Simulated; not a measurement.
# HoTlSe2: what a guessed cell relaxes into, part 3 of 4

Aim: relax a trial structure of HoTlSe2 and see where it ends.

DFT PBE, scalar-relativistic, plane waves, PAW; 4f electrons in the core of a trivalent norm-conserving potential.

## (4) Another rough relaxation

The end of the coarse run is made exact in the group found at a tolerance of 0.06 Å and reduced to its primitive cell.

input.yaml

```yaml
crystal:
  lattice:
    - [3.5826121972, 0.0, 0.0]
    - [0.0, 3.5826121972, 0.0]
    - [0.0, 0.0, 9.421440153]
  atoms:
    - { symbol: Ho, position: [0.0, 0.0, 0.0] }
    - { symbol: Tl, position: [0.5, 0.5, 0.5] }
    - { symbol: Se, position: [0.5, 0.5, 0.8343155098] }
    - { symbol: Se, position: [0.5, 0.5, 0.1656844902] }
basis:
  ecutwfc: 690
kpoints:
  mp_grid: { grid: [6, 6, 2] }
hamiltonian:
  xc: pbe
  pseudopotentials:
    kind: paw
    paw: { Ho: "pseudopotentials/pbe/nc/lanthanide_3plus/Ho.nc.paw" }
scf:
  occupations: { method: gaussian, width: 0.1 }
  lower_state_search: "off"
output:
  forces: true
  stress: true
  eigenvalues: true
relax:
  adjacent_minimum: "off"
  f_tol: 0.04
  max_steps: 70
  cell: { stress_tol: 0.4 }
```

The run is started by

```sh
$ dft run input.yaml --threads 1 --pin off --max-ram 2560MiB --backend cpu --events-out ev --progress --plain --runs-dir out
```

The log of the run:

```text
Warning: RAYON_NUM_THREADS=1 ignored (pool sized by the plan → 1); use --threads N
Ho: read from a norm-conserving record beside PAW files; such a site has no one-centre terms, and under a hybrid no exact exchange with its core (scaled_semilocal), whatever hamiltonian.pseudopotentials.frozen_core_exchange says
Engine: dft, aarch64-unknown-linux-gnu
Pseudopotentials: kind: paw
Pseudopotential: Ho, nc, valence charge 11, recommended cutoff 680.284656 eV (normal), <dir>
Pseudopotential: Tl, paw, valence charge 13, recommended cutoff 420 eV (normal), Tl.paw
Pseudopotential: Se, paw, valence charge 16, recommended cutoff 420 eV (normal), Se.paw
Functional definition: PBE
  parameter kappa = 0.804
  parameter beta = 0.06672455060314922
  exchange = pbe_x(kappa = kappa, mu = beta*pi^2/3)
  correlation = pbe_c(beta = beta)
Crystal: 4 atoms, lattice volume = 120.925 Å³
Basis set: ecut = 690 eV, 5009 PW (Γ), exchange–correlation on 64×64×162 points (8 copies of the dense FFT grid, shifted against one another)
Bands: 34, of which v1, the nominal top of the filled ones, is band 28 counted from 1 (27 counted from 0)
Symmetry: 16 space group operations
Space group: P4/mmm (ITA 123), of the structure as read, at distance tolerance 4.9e-5 Å
k-points: 20 of 72
Non-local potential: Ho, projectors of the file, l = 0: 2, l = 1: 2, l = 2: 2, l = 3: 1
Non-local potential: Tl, projectors of the file, l = 0: 2, l = 1: 2, l = 2: 2, l = 3: 1
Non-local potential: Se, projectors of the file, l = 0: 2, l = 1: 2, l = 2: 3, l = 3: 1
PAW form: soft (Blöchl's): semilocal exchange-correlation on the pseudo side does not see the compensation charge
PAW one-centre angular grid: Tl, 590 points (default); XC on 64 Gauss nodes
PAW one-centre angular grid: Se, 590 points (default); XC on 64 Gauss nodes
Initial density: superposition of atomic densities (chi_scale 0.1, normalization cell, long waves kept (reshape's long-wave potential 0.40 eV rms))
Initial wavefunctions: pseudopotential atomic-orbital guess
Functional: x = pbe(κ = 0.804, μ = 0.2195149727645171), c = pbe(β = 0.06672455060314922)
SCF iter   1: F=—  HF=-23589.606538 eV  |F-HF|=—  |Δ(HF+E_count)|=         —  Δρ=4.98e-2  dr2=8.42e0  ethr=3.10e-3  ⟨swp⟩=6.0  Hψ=2704  notcnv=0
preconditioner: auto → LDOS  [insulator: Δε(μ)=0.147 eV  Ē_g=10.395 eV  σ=0.100 eV  W_gap=0.52  n_scr=26 (ndim 8)  ℏωp=17.9 eV  f_vac=0.061  D(μ)=1.75/eV (n_scr^D=4)  ε∞_Penn≈4.0  β→1.0]
SCF iter   2: F=—  HF=-23589.027525 eV  |F-HF|=—  |Δ(HF+E_count)|=   5.79e-1  Δρ=3.76e-2  dr2=4.09e0  ethr=3.10e-3  ⟨swp⟩=4.7  Hψ=1703  notcnv=0  defer=24
SCF iter   3: F=—  HF=-23588.057036 eV  |F-HF|=—  |Δ(HF+E_count)|=   9.70e-1  Δρ=9.86e-3  dr2=1.33e0  ethr=3.10e-3  ⟨swp⟩=3.8  Hψ=1578  notcnv=0  defer=26
SCF iter   4: F=—  HF=-23587.832617 eV  |F-HF|=—  |Δ(HF+E_count)|=   2.24e-1  Δρ=5.51e-3  dr2=1.55e-1  ethr=2.38e-3  ⟨swp⟩=3.4  Hψ=1038  notcnv=0  defer=24
SCF iter   5: F=—  HF=-23587.824355 eV  |F-HF|=—  |Δ(HF+E_count)|=   8.26e-3  Δρ=3.64e-3  dr2=8.89e-2  ethr=2.78e-4  ⟨swp⟩=2.5  Hψ=1184  notcnv=0  defer=24
SCF iter   6: F=—  HF=-23587.816046 eV  |F-HF|=—  |Δ(HF+E_count)|=   8.31e-3  Δρ=1.59e-3  dr2=1.87e-2  ethr=1.59e-4  ⟨swp⟩=1.3  Hψ=689  notcnv=0  defer=25
SCF iter   7: F=—  HF=-23587.813851 eV  |F-HF|=—  |Δ(HF+E_count)|=   2.19e-3  Δρ=5.75e-4  dr2=2.06e-3  ethr=3.35e-5  ⟨swp⟩=1.7  Hψ=698  notcnv=0  defer=25
SCF iter   8: F=—  HF=-23587.813572 eV  |F-HF|=—  |Δ(HF+E_count)|=   2.79e-4  Δρ=1.14e-4  dr2=8.21e-5  ethr=3.68e-6  ⟨swp⟩=2.0  Hψ=864  notcnv=0  defer=25
SCF iter   9: F=—  HF=-23587.813675 eV  |F-HF|=—  |Δ(HF+E_count)|=   1.03e-4  Δρ=4.55e-5  dr2=9.19e-6  ethr=1.47e-7  ⟨swp⟩=2.2  Hψ=921  notcnv=0  defer=24
SCF iter  10: F=—  HF=-23587.813676 eV  |F-HF|=—  |Δ(HF+E_count)|=   6.34e-7  Δρ=1.30e-5  dr2=3.78e-7  ethr=1.64e-8  ⟨swp⟩=2.0  Hψ=894  notcnv=0  defer=24
SCF iter  11: F=-23587.813676 eV  HF=-23587.813676 eV  |F-HF|=1.87e-8  |Δ(HF+E_count)|=   2.06e-7  Δρ=4.19e-6  dr2=3.83e-8  ethr=1.79e-10  ⟨swp⟩=12.4  Hψ=3703  notcnv=0
SCF 1 converged in 11 iterations: F = -23587.813676 eV  dr2 = 3.83e-8
relax step   1: F+E_penalty+E_count = -23587.81367624 eV  Δ(F+E_penalty+E_count) = +0.000e0 eV  max|allowed force component| = 7.802e-2 eV/Å  Δτ_max = 0.0000 Å  P = +0.071 GPa  Ω = 120.925 Å³  (11 SCF iters, dr2 threshold 1.00e-7 eV, accepted)
Crystal: 4 atoms, lattice volume = 121.374 Å³
Basis set: ecut = 690 eV, 5023 PW (Γ), exchange–correlation on 64×64×162 points (8 copies of the dense FFT grid, shifted against one another)
Initial density: handed on by an earlier stage of this run
Initial wavefunctions: those handed on with the density
iter 1 solved again at ethr=7.40e-6 eV; its pass at ethr=3.10e-3 eV (dr2=4.15e-3 eV) is discarded
SCF iter   1: F=—  HF=-23587.822470 eV  |F-HF|=—  |Δ(HF+E_count)|=         —  Δρ=1.02e-3  dr2=3.91e-3  ethr=7.40e-6  ⟨swp⟩=2.0  Hψ=3664  notcnv=0
preconditioner: auto → LDOS  [metal: Δε(μ)=0.101 eV  Ē_g=10.304 eV  σ=0.100 eV  W_gap=0.46  n_scr=26 (ndim 8)  ℏωp=17.8 eV  f_vac=0.097  D(μ)=2.58/eV (n_scr^D=16)  β→1.0]
SCF iter   2: F=—  HF=-23587.822210 eV  |F-HF|=—  |Δ(HF+E_count)|=   2.60e-4  Δρ=5.71e-4  dr2=1.16e-3  ethr=6.98e-6  ⟨swp⟩=2.0  Hψ=848  notcnv=0
SCF iter   3: F=—  HF=-23587.821957 eV  |F-HF|=—  |Δ(HF+E_count)|=   2.53e-4  Δρ=1.34e-4  dr2=7.66e-5  ethr=2.07e-6  ⟨swp⟩=2.0  Hψ=908  notcnv=0
SCF iter   4: F=—  HF=-23587.822057 eV  |F-HF|=—  |Δ(HF+E_count)|=   1.00e-4  Δρ=3.12e-5  dr2=2.95e-6  ethr=1.37e-7  ⟨swp⟩=2.0  Hψ=967  notcnv=0
SCF iter   5: F=-23587.822059 eV  HF=-23587.822059 eV  |F-HF|=1.43e-7  |Δ(HF+E_count)|=   1.36e-6  Δρ=9.10e-6  dr2=2.17e-7  ethr=7.14e-10  ⟨swp⟩=7.3  Hψ=3230  notcnv=0
SCF 2 converged in 5 iterations: F = -23587.822059 eV  dr2 = 2.17e-7
relax step   2: F+E_penalty+E_count = -23587.82205882 eV  Δ(F+E_penalty+E_count) = -8.383e-3 eV  max|allowed force component| = 4.841e-2 eV/Å  Δτ_max = 0.0066 Å  P = -0.221 GPa  Ω = 121.374 Å³  energy of the carried Pulay correction = -7.556e-6 eV  (5 SCF iters, dr2 threshold 4.00e-7 eV, accepted)
Crystal: 4 atoms, lattice volume = 120.280 Å³
Basis set: ecut = 690 eV, 4959 PW (Γ), exchange–correlation on 64×64×162 points (8 copies of the dense FFT grid, shifted against one another)
iter 1 solved again at ethr=6.92e-6 eV; its pass at ethr=3.10e-3 eV (dr2=3.88e-3 eV) is discarded
SCF iter   1: F=—  HF=-23587.823793 eV  |F-HF|=—  |Δ(HF+E_count)|=         —  Δρ=1.13e-3  dr2=3.89e-3  ethr=6.92e-6  ⟨swp⟩=3.0  Hψ=3368  notcnv=0
preconditioner: auto → LDOS  [insulator: Δε(μ)=0.125 eV  Ē_g=10.292 eV  σ=0.100 eV  W_gap=0.57  n_scr=26 (ndim 8)  ℏωp=17.9 eV  f_vac=0.093  D(μ)=2.50/eV (n_scr^D=16)  ε∞_Penn≈4.0  β→1.0]
SCF iter   2: F=—  HF=-23587.823767 eV  |F-HF|=—  |Δ(HF+E_count)|=   2.55e-5  Δρ=9.26e-4  dr2=2.91e-3  ethr=6.92e-6  ⟨swp⟩=2.0  Hψ=1286  notcnv=0
SCF iter   3: F=—  HF=-23587.823058 eV  |F-HF|=—  |Δ(HF+E_count)|=   7.09e-4  Δρ=8.57e-5  dr2=2.95e-5  ethr=5.19e-6  ⟨swp⟩=2.0  Hψ=915  notcnv=0
SCF iter   4: F=—  HF=-23587.823168 eV  |F-HF|=—  |Δ(HF+E_count)|=   1.11e-4  Δρ=2.35e-5  dr2=3.17e-6  ethr=5.27e-8  ⟨swp⟩=2.0  Hψ=943  notcnv=0
SCF iter   5: F=-23587.823168 eV  HF=-23587.823168 eV  |F-HF|=8.64e-8  |Δ(HF+E_count)|=   4.16e-8  Δρ=7.32e-6  dr2=8.90e-8  ethr=2.62e-10  ⟨swp⟩=5.5  Hψ=3552  notcnv=0
SCF 3 converged in 5 iterations: F = -23587.823168 eV  dr2 = 8.90e-8
relax step   3: F+E_penalty+E_count = -23587.82316834 eV  Δ(F+E_penalty+E_count) = -1.110e-3 eV  max|allowed force component| = 4.446e-2 eV/Å  Δτ_max = 0.0153 Å  P = -0.009 GPa  Ω = 120.280 Å³  energy of the carried Pulay correction = +1.090e-5 eV  (5 SCF iters, dr2 threshold 1.46e-7 eV, accepted)
Crystal: 4 atoms, lattice volume = 120.397 Å³
Basis set: ecut = 690 eV, 4975 PW (Γ), exchange–correlation on 64×64×162 points (8 copies of the dense FFT grid, shifted against one another)
iter 1 solved again at ethr=1.67e-6 eV; its pass at ethr=3.10e-3 eV (dr2=9.35e-4 eV) is discarded
SCF iter   1: F=—  HF=-23587.823423 eV  |F-HF|=—  |Δ(HF+E_count)|=         —  Δρ=4.20e-4  dr2=9.26e-4  ethr=1.67e-6  ⟨swp⟩=1.1  Hψ=2683  notcnv=0
preconditioner: auto → LDOS  [metal: Δε(μ)=0.098 eV  Ē_g=10.306 eV  σ=0.100 eV  W_gap=0.46  n_scr=26 (ndim 8)  ℏωp=17.9 eV  f_vac=0.094  D(μ)=2.76/eV (n_scr^D=18)  β→1.0]
SCF iter   2: F=—  HF=-23587.823361 eV  |F-HF|=—  |Δ(HF+E_count)|=   6.14e-5  Δρ=2.94e-4  dr2=2.20e-4  ethr=1.65e-6  ⟨swp⟩=2.0  Hψ=972  notcnv=0
SCF iter   3: F=—  HF=-23587.823302 eV  |F-HF|=—  |Δ(HF+E_count)|=   5.97e-5  Δρ=6.03e-5  dr2=3.47e-5  ethr=3.93e-7  ⟨swp⟩=2.0  Hψ=960  notcnv=0
SCF iter   4: F=—  HF=-23587.823402 eV  |F-HF|=—  |Δ(HF+E_count)|=   1.00e-4  Δρ=2.04e-5  dr2=2.98e-6  ethr=6.20e-8  ⟨swp⟩=1.9  Hψ=858  notcnv=0
SCF iter   5: F=-23587.823401 eV  HF=-23587.823401 eV  |F-HF|=2.66e-10  |Δ(HF+E_count)|=   3.50e-7  Δρ=6.01e-6  dr2=9.66e-8  ethr=2.21e-10  ⟨swp⟩=5.3  Hψ=3237  notcnv=0
SCF 4 converged in 5 iterations: F = -23587.823401 eV  dr2 = 9.66e-8
relax step   4: F+E_penalty+E_count = -23587.82340139 eV  Δ(F+E_penalty+E_count) = -2.330e-4 eV  max|allowed force component| = 2.806e-3 eV/Å  Δτ_max = 0.0056 Å  P = +0.017 GPa  Ω = 120.397 Å³  energy of the carried Pulay correction = +8.924e-6 eV  (5 SCF iters, dr2 threshold 1.24e-7 eV, accepted)
Basis set: ecut = 690 eV, 4975 PW (Γ), exchange–correlation on 64×64×160 points (8 copies of the dense FFT grid, shifted against one another)
Initial wavefunctions: pseudopotential atomic-orbital guess (no wavefunctions were taken with the density)
iter 1 solved again at ethr=2.73e-8 eV; its pass at ethr=3.10e-3 eV (dr2=1.53e-5 eV) is discarded
SCF iter   1: F=—  HF=-23587.823333 eV  |F-HF|=—  |Δ(HF+E_count)|=         —  Δρ=1.86e-5  dr2=1.02e-7  ethr=2.73e-8  ⟨swp⟩=4.1  Hψ=4899  notcnv=0
preconditioner: auto → LDOS  [insulator: Δε(μ)=0.107 eV  Ē_g=10.303 eV  σ=0.100 eV  W_gap=0.50  n_scr=26 (ndim 8)  ℏωp=17.9 eV  f_vac=0.095  D(μ)=2.68/eV (n_scr^D=16)  ε∞_Penn≈4.0  β→1.0]
SCF iter   2: F=—  HF=-23587.823402 eV  |F-HF|=—  |Δ(HF+E_count)|=   6.89e-5  Δρ=3.30e-6  dr2=3.94e-8  ethr=1.82e-10  ⟨swp⟩=3.5  Hψ=1492  notcnv=0
SCF iter   3: F=—  HF=-23587.823402 eV  |F-HF|=—  |Δ(HF+E_count)|=   5.52e-9  Δρ=2.34e-6  dr2=1.81e-8  ethr=7.03e-11  ⟨swp⟩=2.0  Hψ=1225  notcnv=0
SCF iter   4: F=-23587.823402 eV  HF=-23587.823402 eV  |F-HF|=3.42e-8  |Δ(HF+E_count)|=   3.48e-8  Δρ=9.23e-7  dr2=2.98e-10  ethr=4.57e-12  ⟨swp⟩=5.2  Hψ=3543  notcnv=0
SCF 5 converged in 4 iterations: F = -23587.823402 eV  dr2 = 2.98e-10
relax step   5: F+E_penalty+E_count = -23587.82340156 eV  Δ(F+E_penalty+E_count) = -1.703e-7 eV  max|allowed force component| = 3.007e-3 eV/Å  Δτ_max = 0.0000 Å  P = +0.017 GPa  Ω = 120.397 Å³  stress off target by 2.77e-2 GPa  SCF on the basis re-selected at this cell (its energy is not comparable with the rows above)  (4 SCF iters)
basis re-selected at this cell: Δ(F+E_penalty+E_count) = -1.703e-7 eV, ΔP = +0.000 GPa vs the last step (what re-selecting the basis moved, of the pressure what is left beyond the Pulay correction that the steps carried, after the strain that the cell walked since its last selection, with what the two solves' SCF thresholds leave and, on support functions, any second-order correction that the steps lacked; it is no measure of the basis error at this ecutwfc). The dense FFT grid was sized anew with the basis: this SCF ran on 32×32×80 points, the steps before it on 32×32×81, so part of this shift can come from that change (see relax.cell in the input reference). This SCF's stress stands 2.77e-2 GPa from its target on what of the cell is left free (relax.cell.stress_tol is 4.00e-1 GPa) and its largest allowed force component is 3.01e-3 eV/Å (relax.f_tol is 4.00e-2 eV/Å): within both
SCF converged after 4 iterations
Free energy (F): -23587.823402 eV
Harris-Foulkes:  -23587.823402 eV  (|F-HF|=3.42e-8)
Internal energy: -23587.809983 eV  (E = F + TS)
E sigma→0 (E₀):  -23587.816692 eV
Entropy (-TS):   -0.013419 eV (-3.355 meV/atom)
Fermi energy:    8.063933 eV
--- Per-component energies (eV) ---
  E_band       = -940.477596
  E_kinetic    = 865.803173
  E_local      = -7699.817013  (includes V_loc(G=0)·N_el)
  E_nonlocal   = -860.204471
  E_hartree    = 3565.513846
  E_xc         = -741.781485
  E_vxc        = -543.598131  (∫ρ·V_xc dr)
  E_paw        = -13986.109125  (= ΣΔE_a)
  E_vpaw       = 166.310666  (= ΣTr[D̂ρ^β])
  E_aug_tail   = -0.000118  (compensation charges beyond the density's cutoff)
  E_ewald      = -4731.214790
  E_smearing   = -0.013419  (= −TS)
  E_closure    = -0.000000  (closes the sum)
  Σ components = -23587.823402   (vs F -23587.823402, Δ=0.00e0)
--- Forces (eV/Å), atoms counted from 1 ---
  atom   1  Ho     0.00000000     0.00000000     0.00000000
  atom   2  Tl    -0.00000000     0.00000000     0.00000000
  atom   3  Se     0.00000000     0.00000000    -0.00300709
  atom   4  Se     0.00000000     0.00000000     0.00300709
  max |Σ_I F_I| component: 9.11e-26 eV/Å
--- Stress (GPa, compression-positive) ---
        0.027703       0.000000       0.000000
        0.000000       0.027703       0.000000
        0.000000       0.000000      -0.002924
  P = ⅓ Tr σ = 0.0175 GPa (0.175 kbar)
--- Band table (eV; the first three rows and the last of 20) ---
  k-point 0: bands = ["-41.3023", "-39.0435", "-39.0391", "-39.0280", "-39.0280", "-39.0268", "-39.0268", "-38.9842", "-38.9841", "-38.9813", "-38.9812", "-16.1695", "-15.9701", "-15.9701", "-5.3941", "-4.2528", "-3.8329", "-3.5655", "-3.4478", "-3.4138", "-3.4138", "0.5585", "4.2399", "5.9127", "6.9509", "6.9509", "7.2293", "7.2293", "7.8459", "10.4590", "11.7753", "12.1374", "12.6323", "13.6892"]
  k-point 1: bands = ["-41.3023", "-39.0435", "-39.0391", "-39.0280", "-39.0280", "-39.0268", "-39.0268", "-38.9842", "-38.9841", "-38.9813", "-38.9812", "-16.1695", "-15.9701", "-15.9701", "-5.3412", "-4.4151", "-3.8329", "-3.4664", "-3.4478", "-3.4138", "-3.4138", "0.8481", "3.1353", "6.9289", "6.9289", "7.2557", "7.2557", "7.8458", "7.8983", "9.5305", "10.5052", "12.1374", "13.2757", "13.2757"]
  k-point 2: bands = ["-41.2992", "-39.0434", "-39.0390", "-39.0280", "-39.0279", "-39.0269", "-39.0268", "-38.9843", "-38.9841", "-38.9811", "-38.9810", "-16.1567", "-16.0543", "-15.9621", "-5.1996", "-4.1998", "-3.7823", "-3.5199", "-3.4742", "-3.4460", "-3.4110", "0.8360", "4.4584", "5.6353", "5.8253", "6.5173", "6.9908", "7.1725", "8.6823", "10.9331", "11.4394", "11.4579", "12.2278", "13.0564"]
  k-point 19: bands = ["-41.2779", "-39.0429", "-39.0384", "-39.0283", "-39.0283", "-39.0270", "-39.0270", "-38.9847", "-38.9842", "-38.9794", "-38.9793", "-16.2232", "-16.2232", "-16.0801", "-4.3815", "-3.8121", "-3.7008", "-3.5256", "-3.5256", "-3.3223", "-3.0052", "3.8486", "4.2385", "4.2385", "4.2664", "4.7654", "4.7654", "8.6324", "8.6324", "8.9428", "9.7751", "12.0989", "12.2828", "13.4776"]
--- Relaxed structure (4 steps of the walk, 4 accepted, 1 SCFs on fresh bases) ---
  F+E_penalty+E_count = -23587.82340156 eV   max|allowed force component| = 3.007e-3 eV/Å   (the final SCF, on the basis selected at the relaxed cell)
  cell:  # Å, volume = 120.3969 Å³
    - [3.6044973752354177, -2.7906025287270895e-34, 0.0]
    - [-3.139427844817976e-34, 3.6044973752354177, 0.0]
    - [0.0, 0.0, 9.26671899357694]
  atoms:
    - { symbol: Ho, position: [1.3124438662281095e-34, -1.7429254543509295e-35, 0.0] }
    - { symbol: Tl, position: [0.5, 0.5, 0.5000000000000001] }
    - { symbol: Se, position: [0.5, 0.5, 0.8325899679085264] }
    - { symbol: Se, position: [0.5, 0.5, 0.1674100320914739] }
```

Run time: 45 s. Hardware: 1 thread of Arm Neoverse V1, shared host; peak memory 0.49 GiB.

Step by step:

| step | E - E(step 1) (eV/cell) | largest force component (eV/Å) | pressure (GPa) | volume (Å³) |
| --- | --- | --- | --- | --- |
| 1 | 0.0000 | 0.0780 | 0.07 | 120.93 |
| 2 | -0.0084 | 0.0484 | -0.22 | 121.37 |
| 3 | -0.0095 | 0.0445 | -0.01 | 120.28 |
| 4 | -0.0097 | 0.0028 | 0.02 | 120.40 |
| 5 | -0.0097 | 0.0030 | 0.02 | 120.40 |

Step 1 is the start. Step 5 repeats the geometry before it on a plane-wave basis chosen anew for that cell, so its energy need not be comparable with the rows above.

|  | before | after | change |
| --- | --- | --- | --- |
| a (Å) | 3.583 | 3.604 | +0.6 % |
| b (Å) | 3.583 | 3.604 | +0.6 % |
| c (Å) | 9.421 | 9.267 | -1.6 % |
| volume (Å³/atom) | 30.23 | 30.10 | -0.4 % |
| shortest distance (Å) | 2.976 | 2.984 | +0.3 % |
| space group (0.01 Å) | P4/mmm | P4/mmm | same |

The run keeps the 16 symmetry operations of the start, so it could not have lowered the symmetry.

(Part 3 of 4 ends here.)
